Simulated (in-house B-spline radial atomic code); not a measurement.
# Ds⁹⁰⁺: excited configurations in jj coupling

Wanted: excitation energies of Ds⁹⁰⁺ as differences of total energies (ΔSCF).

Method: Dirac-Hartree-Fock, average of configuration, Fermi nucleus, basis-set limit. Code: in-house B-spline radial atomic code version 1.

## Step 1: Starting point

```
element       : darmstadtium (Z = 110)
charge        : +90
electrons     : 20
configuration : 1s2 2s2 2p6 3s2 3p6 3d-2
Hamiltonian   : Dirac-Coulomb
nucleus       : Fermi, rms radius 6.052 fm
```

In configurations, a minus sign after the shell means j = l − 1/2 and a plus sign j = l + 1/2; the count of electrons follows.

The run's settings:

```ini
Z = 110
electrons = 20.0
configuration = 1s2 2s2 2p6 3s2 3p6 3d-2
hamiltonian = dirac
method = hf
spin_polarised = False
nucleus = fermi
rms_radius = 6.0522139476378785
mass_number = 282
atomic_mass = 282.166174
speed_of_light = 137.035999084
```

This reference run was done before. Its total energy is -34180.806421 hartree, and its levels are (the highest eight at most):

```csv
orbital,occupation,energy (eV),<r> (bohr)
1s1/2,2,-191886.6,0.01017
2s1/2,2,-45522.9,0.04146
2p1/2,2,-44545.9,0.03239
2p3/2,4,-34615.2,0.04508
3s1/2,2,-17520.0,0.1059
3p1/2,2,-17123.7,0.09768
3p3/2,4,-14449.4,0.1176
3d3/2,2,-13991.7,0.09945
```

## Step 2: Configuration 1s2 2s2 2p6 3s2 3p6 3d-1 4s1

The settings differ from step 1 so:

```diff
@@ -2,3 +2,3 @@
 electrons = 20.0
-configuration = 1s2 2s2 2p6 3s2 3p6 3d-2
+configuration = 1s2 2s2 2p6 3s2 3p6 3d-1 4s1
 hamiltonian = dirac
```

Results of the run (chosen fields of its result record, rounded):

```text
{
  "status": "converged",
  "iterations": 7,
  "energy [hartree]": {"total": -33998.7554664, "kinetic": 51243.2028201, "nuclear": -87838.8495047, "coulomb": 2915.6937013, "exact_exchange": -318.802483096},
  "breit [hartree]": {"gaunt": 68.66835, "retardation": -6.165618, "frequency_dependence": -2.193429},
  "qed [hartree]": {"self_energy": 77.87068, "uehling": -26.96317, "wichmann_kroll": 1.68555},
  "recoil [hartree]": 0.03922198,
  "total_with_corrections [hartree]": -33885.8138808,
  "orbitals [hartree, bohr; first row names the columns]": [
    ["name", "occ", "eps", "<r>"],
    ["1s1/2", 2.0, -7056.2733, 0.010165],
    ["2s1/2", 2.0, -1677.8957, 0.041443],
    ["2p1/2", 2.0, -1641.7139, 0.032372],
    ["2p3/2", 4.0, -1276.9667, 0.045057],
    ["3s1/2", 2.0, -646.93697, 0.10564],
    ["3p1/2", 2.0, -631.98341, 0.097458],
    ["3p3/2", 4.0, -533.71213, 0.11733],
    ["3d3/2", 1.0, -517.48018, 0.099091],
    ["4s1/2", 1.0, -332.0619, 0.20449]
  ],
  "sum_r [bohr^k]": {"-1": 799.2719, "1": 1.527292, "2": 0.1883994},
  "energy_minus_base [hartree]": 182.050955,
  "energy_minus_base_with_corrections [hartree]": 182.110896
}
```

Run time: 0.31 s. Hardware: 1 thread, shared host.

energy_minus_base is the energy less that of the reference run.

## Step 3: Configuration 1s2 2s2 2p6 3s2 3p-2 3p+3 3d-1 3d+1 7p+1

The settings differ from step 2 so:

```diff
@@ -2,3 +2,3 @@
 electrons = 20.0
-configuration = 1s2 2s2 2p6 3s2 3p6 3d-1 4s1
+configuration = 1s2 2s2 2p6 3s2 3p-2 3p+3 3d-1 3d+1 7p+1
 hamiltonian = dirac
```

Main fields:

```text
{
  "status": "converged",
  "iterations": 7,
  "energy [hartree]": {"total": -33721.7355594, "kinetic": 50779.7824112, "nuclear": -87030.5281793, "coulomb": 2837.37150439, "exact_exchange": -308.361295723},
  "breit [hartree]": {"gaunt": 67.63895, "retardation": -6.031195, "frequency_dependence": -2.089625},
  "qed [hartree]": {"self_energy": 77.20207, "uehling": -26.77471, "wichmann_kroll": 1.674613},
  "recoil [hartree]": 0.03866008,
  "total_with_corrections [hartree]": -33610.0768028,
  "orbitals [hartree, bohr; first row names the columns]": [
    ["name", "occ", "eps", "<r>"],
    ["1s1/2", 2.0, -7061.8219, 0.010164],
    ["2s1/2", 2.0, -1681.4863, 0.041435],
    ["2p1/2", 2.0, -1645.8527, 0.032351],
    ["2p3/2", 4.0, -1280.5462, 0.04508],
    ["3s1/2", 2.0, -649.39491, 0.10562],
    ["3p1/2", 2.0, -634.96209, 0.097417],
    ["3p3/2", 3.0, -536.99577, 0.11718],
    ["3d3/2", 1.0, -520.38101, 0.099054],
    ["3d5/2", 1.0, -501.95885, 0.10453],
    ["7p3/2", 1.0, -90.177448, 0.74463]
  ],
  "sum_r [bohr^k]": {"-1": 791.9179, "1": 2.05405, "2": 0.7586931},
  "energy_minus_base [hartree]": 459.070862,
  "energy_minus_base_with_corrections [hartree]": 457.847974
}
```

Run time: 0.48 s. Hardware: 1 thread, shared host.

## Step 4: Run with 1s2 2s2 2p6 3s2 3p6 3d+1 6s1

The settings differ from step 3 so:

```diff
@@ -2,3 +2,3 @@
 electrons = 20.0
-configuration = 1s2 2s2 2p6 3s2 3p-2 3p+3 3d-1 3d+1 7p+1
+configuration = 1s2 2s2 2p6 3s2 3p6 3d+1 6s1
 hamiltonian = dirac
```

Main fields:

```text
{
  "status": "converged",
  "iterations": 7,
  "energy [hartree]": {"total": -33784.5983359, "kinetic": 50882.7526618, "nuclear": -87196.5651064, "coulomb": 2846.21307628, "exact_exchange": -316.998967593},
  "breit [hartree]": {"gaunt": 68.00261, "retardation": -6.108699, "frequency_dependence": -2.212738},
  "qed [hartree]": {"self_energy": 77.54083, "uehling": -26.82697, "wichmann_kroll": 1.677852},
  "recoil [hartree]": 0.03903811,
  "total_with_corrections [hartree]": -33672.4864126,
  "orbitals [hartree, bohr; first row names the columns]": [
    ["name", "occ", "eps", "<r>"],
    ["1s1/2", 2.0, -7061.0275, 0.010165],
    ["2s1/2", 2.0, -1681.8237, 0.041435],
    ["2p1/2", 2.0, -1645.6394, 0.032351],
    ["2p3/2", 4.0, -1281.1255, 0.045046],
    ["3s1/2", 2.0, -649.79661, 0.10556],
    ["3p1/2", 2.0, -634.44614, 0.097386],
    ["3p3/2", 4.0, -536.79694, 0.11714],
    ["3d5/2", 1.0, -502.31917, 0.10443],
    ["6s1/2", 1.0, -135.90858, 0.50087]
  ],
  "sum_r [bohr^k]": {"-1": 793.4288, "1": 1.827852, "2": 0.422967},
  "energy_minus_base [hartree]": 396.208085,
  "energy_minus_base_with_corrections [hartree]": 395.438364
}
```

It took 0.33 s on 1 thread, shared host.

## Step 5: 1s2 2s2 2p6 3s2 3p-1 3p+4 3d-2 7d+1

The settings differ from step 4 so:

```diff
@@ -2,3 +2,3 @@
 electrons = 20.0
-configuration = 1s2 2s2 2p6 3s2 3p6 3d+1 6s1
+configuration = 1s2 2s2 2p6 3s2 3p-1 3p+4 3d-2 7d+1
 hamiltonian = dirac
```

Main fields:

```text
{
  "status": "converged",
  "iterations": 7,
  "energy [hartree]": {"total": -33639.2117963, "kinetic": 50395.2505114, "nuclear": -86546.4798982, "coulomb": 2820.17357328, "exact_exchange": -308.15598272},
  "breit [hartree]": {"gaunt": 67.03724, "retardation": -6.031021, "frequency_dependence": -2.260211},
  "qed [hartree]": {"self_energy": 76.995, "uehling": -26.62184, "wichmann_kroll": 1.663351},
  "recoil [hartree]": 0.03960052,
  "total_with_corrections [hartree]": -33528.3896731,
  "orbitals [hartree, bohr; first row names the columns]": [
    ["name", "occ", "eps", "<r>"],
    ["1s1/2", 2.0, -7064.6199, 0.010163],
    ["2s1/2", 2.0, -1682.6153, 0.04142],
    ["2p1/2", 2.0, -1646.6594, 0.032387],
    ["2p3/2", 4.0, -1281.5321, 0.045023],
    ["3s1/2", 2.0, -649.90469, 0.1056],
    ["3p1/2", 1.0, -636.61169, 0.097295],
    ["3p3/2", 4.0, -537.08786, 0.11718],
    ["3d3/2", 2.0, -520.45421, 0.098988],
    ["7d5/2", 1.0, -87.59585, 0.74481]
  ],
  "sum_r [bohr^k]": {"-1": 787.5142, "1": 2.068038, "2": 0.7654587},
  "energy_minus_base [hartree]": 541.594625,
  "energy_minus_base_with_corrections [hartree]": 539.535104
}
```

Run time: 0.42 s. Hardware: 1 thread, shared host.

## Step 6: Configuration 1s2 2s2 2p6 3s2 3p-2 3p+3 3d-1 3d+1 5f+1

The settings differ from step 5 so:

```diff
@@ -2,3 +2,3 @@
 electrons = 20.0
-configuration = 1s2 2s2 2p6 3s2 3p-1 3p+4 3d-2 7d+1
+configuration = 1s2 2s2 2p6 3s2 3p-2 3p+3 3d-1 3d+1 5f+1
 hamiltonian = dirac
```

Main fields:

```text
{
  "status": "converged",
  "iterations": 7,
  "energy [hartree]": {"total": -33800.5947156, "kinetic": 50855.2828586, "nuclear": -87219.3383089, "coulomb": 2872.02817063, "exact_exchange": -308.567435952},
  "breit [hartree]": {"gaunt": 67.58495, "retardation": -6.022225, "frequency_dependence": -2.079622},
  "qed [hartree]": {"self_energy": 77.18728, "uehling": -26.77423, "wichmann_kroll": 1.674558},
  "recoil [hartree]": 0.0388443,
  "total_with_corrections [hartree]": -33688.9851571,
  "orbitals [hartree, bohr; first row names the columns]": [
    ["name", "occ", "eps", "<r>"],
    ["1s1/2", 2.0, -7060.0769, 0.010164],
    ["2s1/2", 2.0, -1679.6352, 0.041434],
    ["2p1/2", 2.0, -1644.0324, 0.032349],
    ["2p3/2", 4.0, -1278.6844, 0.045079],
    ["3s1/2", 2.0, -647.58989, 0.10564],
    ["3p1/2", 2.0, -633.13133, 0.097437],
    ["3p3/2", 3.0, -535.235, 0.11722],
    ["3d3/2", 1.0, -518.54037, 0.099085],
    ["3d5/2", 1.0, -500.18213, 0.10457],
    ["5f7/2", 1.0, -169.03737, 0.33635]
  ],
  "sum_r [bohr^k]": {"-1": 793.6344, "1": 1.646036, "2": 0.2661562},
  "energy_minus_base [hartree]": 380.211705,
  "energy_minus_base_with_corrections [hartree]": 378.93962
}
```

It took 0.55 s on 1 thread, shared host.

Radial density 4πr²n(r) and radial functions P(r) = rR(r):

```csv
r (bohr),4πr²n,3p3/2,3d5/2,5f7/2
0.000976,63.26,0.0232,0.0001,0.0000
0.00142,91.01,0.0450,0.0004,0.0000
0.00206,124.4,0.0858,0.0011,0.0000
0.00299,159.2,0.1611,0.0032,0.0000
0.00435,186.2,0.2963,0.0090,0.0001
0.00631,193.4,0.5231,0.0245,0.0003
0.00917,177.6,0.8778,0.0654,0.0012
0.0133,158.9,1.3540,0.1659,0.0046
0.0194,171.2,1.8417,0.4002,0.0173
0.0281,200.6,1.9847,0.8671,0.0591
0.0409,173.7,1.2508,1.6646,0.1847
0.0594,109.0,-0.6019,2.6412,0.4925
0.0862,104.1,-2.6571,3.2099,1.0383
0.125,78.85,-3.0984,2.6675,1.4733
0.182,17.11,-1.6550,1.2680,0.7632
0.264,2.191,-0.3558,0.2725,-1.2479
0.384,3.883,-0.0214,0.0178,-1.9679
0.558,0.4915,-0.0002,0.0002,-0.7000
0.810,0.002612,0.0000,0.0000,-0.0510
1.18,1.659e-07,0.0000,0.0000,-0.0004
```

Clear maxima of the radial density (full grid of the record): 0.0063, 0.028, 0.086, 0.32 bohr.

X-ray form factor of the spherical density:

```csv
sinθ/λ (1/Å),f (electrons)
0,20.000
0.1,19.980
0.2,19.922
0.3,19.827
0.4,19.697
0.6,19.345
0.8,18.896
1,18.383
1.4,17.270
1.8,16.133
2.5,14.115
4,9.948
6,6.746
```

## Step 7: Configuration 1s2 2s2 2p6 3s2 3p6 3d+2

The settings differ from step 6 so:

```diff
@@ -2,3 +2,3 @@
 electrons = 20.0
-configuration = 1s2 2s2 2p6 3s2 3p-2 3p+3 3d-1 3d+1 5f+1
+configuration = 1s2 2s2 2p6 3s2 3p6 3d+2
 hamiltonian = dirac
```

Main fields:

```text
{
  "status": "converged",
  "iterations": 7,
  "energy [hartree]": {"total": -34145.1842495, "kinetic": 51201.9207102, "nuclear": -88001.5371324, "coulomb": 2977.73501021, "exact_exchange": -323.30283748},
  "breit [hartree]": {"gaunt": 68.41691, "retardation": -6.209578, "frequency_dependence": -2.225244},
  "qed [hartree]": {"self_energy": 77.41093, "uehling": -26.76585, "wichmann_kroll": 1.674345},
  "recoil [hartree]": 0.03896216,
  "total_with_corrections [hartree]": -34032.8437775,
  "orbitals [hartree, bohr; first row names the columns]": [
    ["name", "occ", "eps", "<r>"],
    ["1s1/2", 2.0, -7053.2046, 0.010165],
    ["2s1/2", 2.0, -1674.1111, 0.041451],
    ["2p1/2", 2.0, -1637.7614, 0.032359],
    ["2p3/2", 4.0, -1273.658, 0.045082],
    ["3s1/2", 2.0, -644.2663, 0.10584],
    ["3p1/2", 2.0, -628.50814, 0.097671],
    ["3p3/2", 4.0, -531.824, 0.11753],
    ["3d5/2", 2.0, -496.56048, 0.10489]
  ],
  "sum_r [bohr^k]": {"-1": 800.7449, "1": 1.435205, "2": 0.1553321},
  "energy_minus_base [hartree]": 35.6221715,
  "energy_minus_base_with_corrections [hartree]": 35.0809992
}
```

Run time: 0.26 s. Hardware: 1 thread, shared host.

## Step 8: The excitation energies

| net move | configuration | energy above the reference (eV) | with Breit, QED, recoil (eV) | largest <r> (bohr) |
| --- | --- | --- | --- | --- |
| 2×3d3/2 → 2×3d5/2 | 1s2 2s2 2p6 3s2 3p6 3d+2 | 969.33 | 954.60 | 0.118 |
| 3d3/2 → 4s | 1s2 2s2 2p6 3s2 3p6 3d-1 4s1 | 4953.86 | 4955.49 | 0.204 |
| 3d3/2, 3p3/2 → 3d5/2, 5f7/2 | 1s2 2s2 2p6 3s2 3p-2 3p+3 3d-1 3d+1 5f+1 | 10346.1 | 10311.5 | 0.336 |
| 2×3d3/2 → 3d5/2, 6s | 1s2 2s2 2p6 3s2 3p6 3d+1 6s1 | 10781.4 | 10760.4 | 0.501 |
| 3d3/2, 3p3/2 → 3d5/2, 7p3/2 | 1s2 2s2 2p6 3s2 3p-2 3p+3 3d-1 3d+1 7p+1 | 12492.0 | 12458.7 | 0.745 |
| 3p1/2 → 7d5/2 | 1s2 2s2 2p6 3s2 3p-1 3p+4 3d-2 7d+1 | 14737.5 | 14681.5 | 0.745 |

**Reading.** The lowest of them is 2×3d3/2 → 2×3d5/2 at 969.33 eV and the highest 3p1/2 → 7d5/2 at 14737.5 eV. Koopmans' estimate of the ionisation threshold is 13991.7 eV; 1 configuration exceeds it by over 2 % and could autoionise. Two partly filled shells share a symmetry and can mix in the average, which may lower the energy, for: 3d3/2, 3p3/2 → 3d5/2, 7p3/2. These are averages over configurations, without correlation, not spectroscopic levels.
